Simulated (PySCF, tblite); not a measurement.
**C₂H₁₂GeN₂Si: geometry, infrared bands and NMR shifts**

What infrared bands and NMR shifts should C₂H₁₂GeN₂Si (`CNC[SiH2][NH][GeH3]`) show?

Programs: tblite 0.8.0 and PySCF 2.14.0, with density-fitted response routines of our own. Each step states its level of theory. These are calculated values for one molecule in the gas phase, unless marked as measured. Atoms count from 0, in the outputs and in this text.

**1. The molecule as given**

18 atoms, charge 0, multiplicity 1; geometry from: force field or distance geometry start.

Bonds of the start (Å): C0–N1 1.46, N1–C2 1.46, C2–Si3 1.86, Si3–N4 1.80, N4–Ge5 1.88, C0–H6 1.11, C0–H7 1.13, C0–H8 1.12, N1–H9 1.04, C2–H10 1.12, C2–H11 1.11, Si3–H12 1.48, Si3–H13 1.45, N4–H14 1.06, Ge5–H15 1.54, Ge5–H16 1.53, Ge5–H17 1.55.

**2. Relaxing the molecule with GFN2-xTB**

The job: settings as JSON, then the geometry in Å.

```
{"job": {"kind": "relax", "xc": "GFN2-xTB", "basis": "xTB"}, "charge": 0, "multiplicity": 1}
C     -2.661300     0.938100    -0.002100
N     -1.411400     0.466800    -0.591500
C     -0.926900    -0.709600     0.132200
Si     0.667500    -1.375900    -0.550600
N      2.030500    -0.620900     0.347000
Ge     2.872000     0.666100    -0.732900
H     -3.509000     0.259000    -0.234800
H     -2.545900     1.072900     1.114800
H     -2.894500     1.944800    -0.422900
H     -1.582900     0.144200    -1.568600
H     -1.702300    -1.516700     0.143400
H     -0.732200    -0.393700     1.178500
H      0.651000    -2.836000    -0.331600
H      0.879900    -1.119200    -1.958000
H      1.589800    -0.061500     1.134000
H      4.294900     0.815900    -0.164000
H      2.831100     0.316300    -2.220700
H      2.140700     2.015800    -0.548700
```

Run with:

```
$ OMP_NUM_THREADS=1 python probes_run.py task.json out
```

This one command runs all jobs of the session in turn.

The log of the run:

```text
step      E/eV     max force
  0    -540.93484    1.770
  1    -541.09283    1.023
  2    -541.16854    0.875
  3    -541.20932    0.667
  4    -541.25220    0.488
  5    -541.27351    0.395
  6    -541.29941    0.398
  7    -541.32311    0.400
  8    -541.35265    0.466
  9    -541.37638    0.349
 10    -541.39379    0.224
 11    -541.40525    0.218
 12    -541.41698    0.307
 13    -541.43015    0.338
 14    -541.44046    0.241
 15    -541.44639    0.334
 16    -541.45222    0.215
 17    -541.45768    0.187
 18    -541.46630    0.175
 19    -541.47014    0.147
 20    -541.47412    0.124
 21    -541.47649    0.116
 22    -541.47887    0.114
 23    -541.48125    0.120
 24    -541.48398    0.124
 25    -541.48648    0.132
 26    -541.48857    0.124
 27    -541.49015    0.080
 28    -541.49142    0.075
 29    -541.49253    0.084
 30    -541.49352    0.094
 31    -541.49441    0.090
 32    -541.49520    0.063
 33    -541.49585    0.061
 34    -541.49636    0.055
 35    -541.49681    0.059
 36    -541.49726    0.057
 37    -541.49775    0.052
 38    -541.49823    0.047
 39    -541.49870    0.064
 40    -541.49922    0.064
 41    -541.49989    0.073
 42    -541.50076    0.072
 43    -541.50165    0.066
 44    -541.50235    0.075
 45    -541.50289    0.071
 46    -541.50349    0.069
 47    -541.50438    0.083
 48    -541.50560    0.085
 49    -541.50680    0.097
 50    -541.50761    0.058
 51    -541.50813    0.052
 52    -541.50853    0.058
 53    -541.50894    0.049
 54    -541.50934    0.058
 55    -541.50978    0.070
 56    -541.51031    0.074
 57    -541.51093    0.066
 58    -541.51160    0.072
 59    -541.51227    0.077
 60    -541.51299    0.085
 61    -541.51387    0.099
 62    -541.51501    0.085
 63    -541.51638    0.087
 64    -541.51770    0.080
 65    -541.51892    0.094
 66    -541.52016    0.105
 67    -541.52220    0.090
 68    -541.52526    0.124
 69    -541.52904    0.151
 70    -541.53305    0.201
 71    -541.53610    0.179
 72    -541.54005    0.231
 73    -541.54353    0.154
 74    -541.54886    0.165
 75    -541.55404    0.171
 76    -541.55778    0.138
 77    -541.56033    0.159
 78    -541.56335    0.104
 79    -541.56572    0.105
 80    -541.56795    0.079
 81    -541.56885    0.045
 82    -541.56948    0.038
 83    -541.56978    0.037
 84    -541.57009    0.040
 85    -541.57068    0.061
 86    -541.57159    0.084
 87    -541.57267    0.074
 88    -541.57359    0.062
 89    -541.57420    0.077
 90    -541.57470    0.067
 91    -541.57547    0.082
 92    -541.57661    0.070
 93    -541.57804    0.080
 94    -541.57952    0.081
 95    -541.58096    0.079
 96    -541.58264    0.092
 97    -541.58491    0.125
 98    -541.58769    0.145
 99    -541.59081    0.133
100    -541.59408    0.132
101    -541.59811    0.161
102    -541.60323    0.219
103    -541.60976    0.249
104    -541.61330    0.110
105    -541.61517    0.132
106    -541.61660    0.106
107    -541.61870    0.160
108    -541.62135    0.136
109    -541.62514    0.143
110    -541.62965    0.183
111    -541.63654    0.266
112    -541.63670    0.311
113    -541.64933    0.247
114    -541.65534    0.167
115    -541.66178    0.188
116    -541.66897    0.189
117    -541.67834    0.216
118    -541.68575    0.178
119    -541.69145    0.365
120    -541.69584    0.240
121    -541.69936    0.134
122    -541.70276    0.126
123    -541.70511    0.127
124    -541.70799    0.127
125    -541.71012    0.120
126    -541.71207    0.097
127    -541.71358    0.095
128    -541.71478    0.097
129    -541.71575    0.066
130    -541.71681    0.175
131    -541.71811    0.112
132    -541.71965    0.125
133    -541.72091    0.112
134    -541.72239    0.124
135    -541.72555    0.141
136    -541.73014    0.354
137    -541.73844    0.345
138    -541.74634    0.329
139    -541.72087    1.163
140    -541.76149    0.603
141    -541.76140    0.178
142    -541.76957    0.125
143    -541.77350    0.364
144    -541.77780    0.239
145    -541.78998    0.171
146    -541.79264    0.086
147    -541.79733    0.189
148    -541.80167    0.114
149    -541.80433    0.191
150    -541.80610    0.136
151    -541.80839    0.124
152    -541.81135    0.141
153    -541.81421    0.122
154    -541.81624    0.112
155    -541.81877    0.114
156    -541.82082    0.099
157    -541.82301    0.141
158    -541.82527    0.125
159    -541.82827    0.122
160    -541.83040    0.123
161    -541.83243    0.103
162    -541.83452    0.141
163    -541.83742    0.122
164    -541.83970    0.168
165    -541.84121    0.074
166    -541.84207    0.064
167    -541.84248    0.058
168    -541.84276    0.033
169    -541.84308    0.031
170    -541.84341    0.040
171    -541.84363    0.042
172    -541.84382    0.026
173    -541.84392    0.018
174    -541.84398    0.017
175    -541.84404    0.015
176    -541.84411    0.016
177    -541.84418    0.015
178    -541.84423    0.015
179    -541.84426    0.012
180    -541.84428    0.009
```

Along the way: (not every step is listed)

| step | energy from step 0 (eV) | largest force (eV/Å) |
| --- | --- | --- |
| 0 | 0.0000 | 1.7699 |
| 1 | -0.1580 | 1.0234 |
| 2 | -0.2337 | 0.8746 |
| 3 | -0.2745 | 0.6671 |
| 4 | -0.3174 | 0.4883 |
| 5 | -0.3387 | 0.3949 |
| 6 | -0.3646 | 0.3982 |
| 7 | -0.3883 | 0.4004 |
| 8 | -0.4178 | 0.4661 |
| 24 | -0.5491 | 0.1237 |
| 40 | -0.5644 | 0.0645 |
| 56 | -0.5755 | 0.0740 |
| 72 | -0.6052 | 0.2306 |
| 88 | -0.6387 | 0.0620 |
| 104 | -0.6785 | 0.1102 |
| 120 | -0.7610 | 0.2399 |
| 136 | -0.7953 | 0.3539 |
| 152 | -0.8765 | 0.1414 |
| 168 | -0.9079 | 0.0328 |
| 175 | -0.9092 | 0.0150 |
| 176 | -0.9093 | 0.0163 |
| 177 | -0.9093 | 0.0149 |
| 178 | -0.9094 | 0.0146 |
| 179 | -0.9094 | 0.0124 |
| 180 | -0.9094 | 0.0086 |

Close pairs (by a distance rule), those that changed most:

| bond | before (Å) | after (Å) | change (Å) |
| --- | --- | --- | --- |
| Si3–N4 | 1.798 | 1.713 | -0.085 |
| N4–H14 | 1.061 | 1.006 | -0.055 |
| Ge5–H17 | 1.546 | 1.492 | -0.054 |
| C2–Si3 | 1.858 | 1.902 | +0.044 |
| N4–Ge5 | 1.879 | 1.836 | -0.043 |
| C0–H7 | 1.131 | 1.090 | -0.041 |
| Ge5–H16 | 1.529 | 1.499 | -0.030 |
| Si3–H13 | 1.446 | 1.474 | +0.027 |

The end geometry stands in the next job.

**3. Harmonic vibrations with GFN2-xTB**

The job: settings as JSON, then the geometry in Å.

```
{"job": {"kind": "ir", "xc": "GFN2-xTB", "basis": "xTB"}, "charge": 0, "multiplicity": 1}
C     -1.879262     1.272297    -0.414330
N     -0.793513     0.342279    -0.661027
C     -0.919102    -0.902338     0.076425
Si     0.646984    -1.937831    -0.230960
N      1.846355    -0.721372    -0.354755
Ge     1.667906     1.103669    -0.257113
H     -2.863021     0.855896    -0.669718
H     -1.879384     1.535924     0.643438
H     -1.714411     2.178173    -0.996078
H     -0.771487     0.121862    -1.653660
H     -1.835722    -1.447540    -0.188959
H     -0.993498    -0.649514     1.135786
H      0.881429    -2.861774     0.885119
H      0.502280    -2.690639    -1.489580
H      2.796867    -1.035879    -0.454618
H      3.120880     1.518902    -0.065734
H      1.240946     1.754204    -1.538361
H      0.936994     1.569998     0.957708
```

The log of the run:

```text
mode    cm-1     km/mol
  1      60.3      0.76
  2      82.3      6.93
  3     106.6      1.74
  4     166.5      2.13
  5     214.2     10.07
  6     248.0     10.85
  7     288.8      0.17
  8     303.4     67.49
  9     371.6     14.76
 10     383.6      5.41
 11     501.8     47.65
 12     510.6     74.76
 13     544.6     84.86
 14     555.5     75.08
 15     614.6     48.86
 16     701.3    187.25
 17     757.9    304.54
 18     773.3    223.93
 19     790.5    115.90
 20     814.7    130.52
 21     849.1    315.38
 22     914.9     60.06
 23     921.0    176.19
 24     963.2    164.91
 25     995.7     17.92
 26    1085.2     23.11
 27    1127.7     11.00
 28    1152.2    176.72
 29    1165.0      0.38
 30    1244.8     39.04
 31    1289.5      2.95
 32    1390.9      9.79
 33    1415.7      2.79
 34    1484.6      4.46
 35    1491.2      8.70
 36    1494.7      1.16
 37    1847.6    416.40
 38    1958.2    322.33
 39    2035.4    440.46
 40    2157.9    463.23
 41    2213.4    322.04
 42    2862.3     96.41
 43    2892.9    103.49
 44    2972.2     38.22
 45    3007.1     29.14
 46    3014.6     30.98
 47    3336.4      9.14
 48    3474.0      1.28
```

The strongest bands and the atoms that carry them (share of the mass-weighted mode):

| cm⁻¹ | km/mol | atoms |
| --- | --- | --- |
| 758 | 304.5 | H17 34 %, H16 32 %, H15 16 % |
| 773 | 223.9 | C2 30 %, Si3 20 %, H11 13 % |
| 849 | 315.4 | H17 39 %, H15 31 %, H16 24 % |
| 1848 | 416.4 | H15 95 % |
| 1958 | 322.3 | H16 80 %, H17 16 % |
| 2035 | 440.5 | H17 81 %, H16 17 % |
| 2158 | 463.2 | H13 92 % |
| 2213 | 322.0 | H12 92 % |

**4. NMR shieldings: PBE0/pcSseg-1**

The job, as its differences from that of step 3:

```diff
@@ -1,2 +1,2 @@
-{"job": {"kind": "ir", "xc": "GFN2-xTB", "basis": "xTB"}, "charge": 0, "multiplicity": 1}
+{"job": {"kind": "nmr", "xc": "PBE0", "basis": "pcSseg-1"}, "charge": 0, "multiplicity": 1}
 C     -1.879262     1.272297    -0.414330
```

Level: GIAO PBE0/pcSseg-1 NMR shielding, non-relativistic, gas phase.

The log of the run:

```text
coarse grid: 64096 points
cycle   1  E = -2558.4838297096  dE = -2.366e-01  |g| = 9.625e-01  |ddm| = 3.787e+00
cycle   2  E = -2558.4110955591  dE =  7.273e-02  |g| = 1.076e+00  |ddm| = 1.310e+00
cycle   3  E = -2558.5671965230  dE = -1.561e-01  |g| = 1.852e-01  |ddm| = 9.358e-01
cycle   4  E = -2558.5741131866  dE = -6.917e-03  |g| = 5.841e-02  |ddm| = 1.963e-01
cycle   5  E = -2558.5746157546  dE = -5.026e-04  |g| = 7.487e-03  |ddm| = 4.906e-02
cycle   6  E = -2558.5746264681  dE = -1.071e-05  |g| = 2.450e-03  |ddm| = 9.349e-03
cycle   7  E = -2558.5746275941  dE = -1.126e-06  |g| = 8.477e-04  |ddm| = 2.439e-03
final grid: 133832 points
cycle   8  E = -2558.5746102958  dE = -2.525e-09  |g| = 1.218e-03  |ddm| = 3.122e-03
cycle   9  E = -2558.5746099191  dE =  3.767e-07  |g| = 1.832e-03  |ddm| = 2.478e-03
cycle  10  E = -2558.5746106035  dE = -6.843e-07  |g| = 6.635e-05  |ddm| = 1.459e-03
cycle  11  E = -2558.5746106044  dE = -9.622e-10  |g| = 2.191e-05  |ddm| = 8.712e-05
converged SCF energy = -2558.5746106044

GIAO shielding tensors (ppm)
atom      isotropic    diamagn.    paramagn.     s11        s22        s33       span
  0 C      147.322     244.854     -97.533    125.816    129.792    186.358     60.542
  1 N      213.857     322.301    -108.444    177.180    201.628    262.763     85.583
  2 C      149.406     251.846    -102.440    121.595    138.852    187.771     66.176
  3 Si     390.505     880.472    -489.967    355.909    374.251    441.354     85.445
  4 N      276.429     324.620     -48.192    238.192    265.251    325.844     87.652
  5 Ge    1490.553    2753.989   -1263.436   1344.894   1472.251   1654.515    309.621
  6 H       29.179      28.699       0.480     24.890     26.593     36.056     11.166
  7 H       29.545      30.245      -0.701     25.540     27.828     35.265      9.725
  8 H       28.866      29.611      -0.746     23.900     26.848     35.849     11.950
  9 H       31.984      35.667      -3.684     24.411     31.724     39.817     15.406
 10 H       29.403      31.166      -1.763     25.061     27.137     36.011     10.950
 11 H       29.550      32.960      -3.410     26.416     27.523     34.711      8.295
 12 H       26.769      28.997      -2.228     23.194     24.239     32.876      9.682
 13 H       26.769      29.420      -2.651     23.163     24.020     33.123      9.960
 14 H       32.797      30.695       2.103     21.781     29.546     47.064     25.282
 15 H       27.155      28.581      -1.426     19.706     22.425     39.333     19.626
 16 H       26.876      30.352      -3.476     19.737     23.611     37.281     17.545
 17 H       27.364      30.601      -3.237     20.765     24.170     37.156     16.391
```

Run time: 2 min. Hardware: 1 thread of Intel Xeon at 2.50GHz, shared host; peak memory 0.99 GiB.

Shifts follow as δ = σ(reference) − σ, with reference shieldings (ppm) from runs at the same level and on the same kind of geometry: 1H TMS 31.72, 13C TMS 186.9, 29Si TMS 349.2, 15N NH3 267.7, 73Ge GeMe4 1331. The references are single molecules in the gas phase, so shifts against H2O, NH3, PH3, H3PO4 or CFCl3 are not on the usual liquid scales and can be off by tens of ppm. Atoms listed in one row are averaged.

| atoms | environment | σ (ppm) | δ (ppm) |
| --- | --- | --- | --- |
| C0 | methyl carbon bonded to N | 147.3 | 39.6 |
| C2 | sp3 CH2 bonded to N and Si | 149.4 | 37.5 |
| H12, H13 | hydrogen on a silicon bonded to C, N | 26.77 | 4.95 |
| H15, H16, H17 | hydrogen on a germanium bonded to N | 27.13 | 4.59 |
| H6, H7, H8 | hydrogen on a methyl carbon bonded to N | 29.20 | 2.52 |
| H10, H11 | hydrogen on an sp3 CH2 bonded to N and Si | 29.48 | 2.24 |
| H9 | hydrogen on an amine nitrogen | 31.98 | -0.27 |
| H14 | hydrogen on a nitrogen bonded to Ge, Si | 32.80 | -1.08 |
| N1 | amine nitrogen | 213.9 | 53.9 |
| N4 | nitrogen bonded to Ge, Si, H | 276.4 | -8.7 |
| Si3 | silicon bonded to C, N, 2 H | 390.5 | -41.3 |
| Ge5 | germanium bonded to N, 3 H | 1491 | -160 |

The run also stored atomic charges by several schemes (e):

| atoms | Mulliken | IAO | Hirshfeld | ESP fit |
| --- | --- | --- | --- | --- |
| C0 | -0.10 | -0.30 | -0.07 | -0.42 |
| N1 | -0.57 | -0.36 | -0.11 | 0.06 |
| C2 | -0.35 | -0.44 | -0.12 | -0.37 |
| Si3 | 0.79 | 0.90 | 0.36 | 0.63 |
| N4 | -0.88 | -0.91 | -0.34 | -0.81 |
| Ge5 | 0.53 | 0.64 | 0.32 | 0.41 |

Mayer bond orders: C0–N1 0.98, N1–C2 0.95, C2–Si3 0.89, Si3–N4 1.05, N4–Ge5 0.81.

**5. Summary of results**

```
                                                              quantity                                     value
                             strongest single infrared mode (GFN2-xTB)                     2158 cm⁻¹, 463 km/mol
                                          zero-point energy (GFN2-xTB)                             85.1 kcal/mol
                                13C shifts against TMS (PBE0/pcSseg-1)                            39.6, 37.5 ppm
1H shifts against TMS (PBE0/pcSseg-1, means over atoms taken as alike)  4.95, 4.59, 2.52, 2.24, -0.27, -1.08 ppm
                                15N shifts against NH3 (PBE0/pcSseg-1)                            53.9, -8.7 ppm
                               29Si shifts against TMS (PBE0/pcSseg-1)                                 -41.3 ppm
                             73Ge shifts against GeMe4 (PBE0/pcSseg-1)                                  -160 ppm
```

In words: Over 180 steps the energy fell by 0.909 eV; of the close pairs, Si3–N4 changed most, 1.798 to 1.713 Å. All 48 modes are real, so the xTB geometry is a minimum. The strongest single mode, at 2158 cm⁻¹, moves mainly H13. GFN2-xTB is a fitted tight-binding method: band positions and strengths are rough. Its intensities can rank the bands wrongly. The most deshielded carbon is C0 (methyl carbon bonded to N), at 39.6 ppm: deshielded by the electronegative neighbour. At PBE0/pcSseg-1: The largest span, 310 ppm, is at Ge5, where the paramagnetic term is -1263 ppm. Spin-orbit coupling is left out, which matters for shieldings and couplings at and beside the heavy atoms.
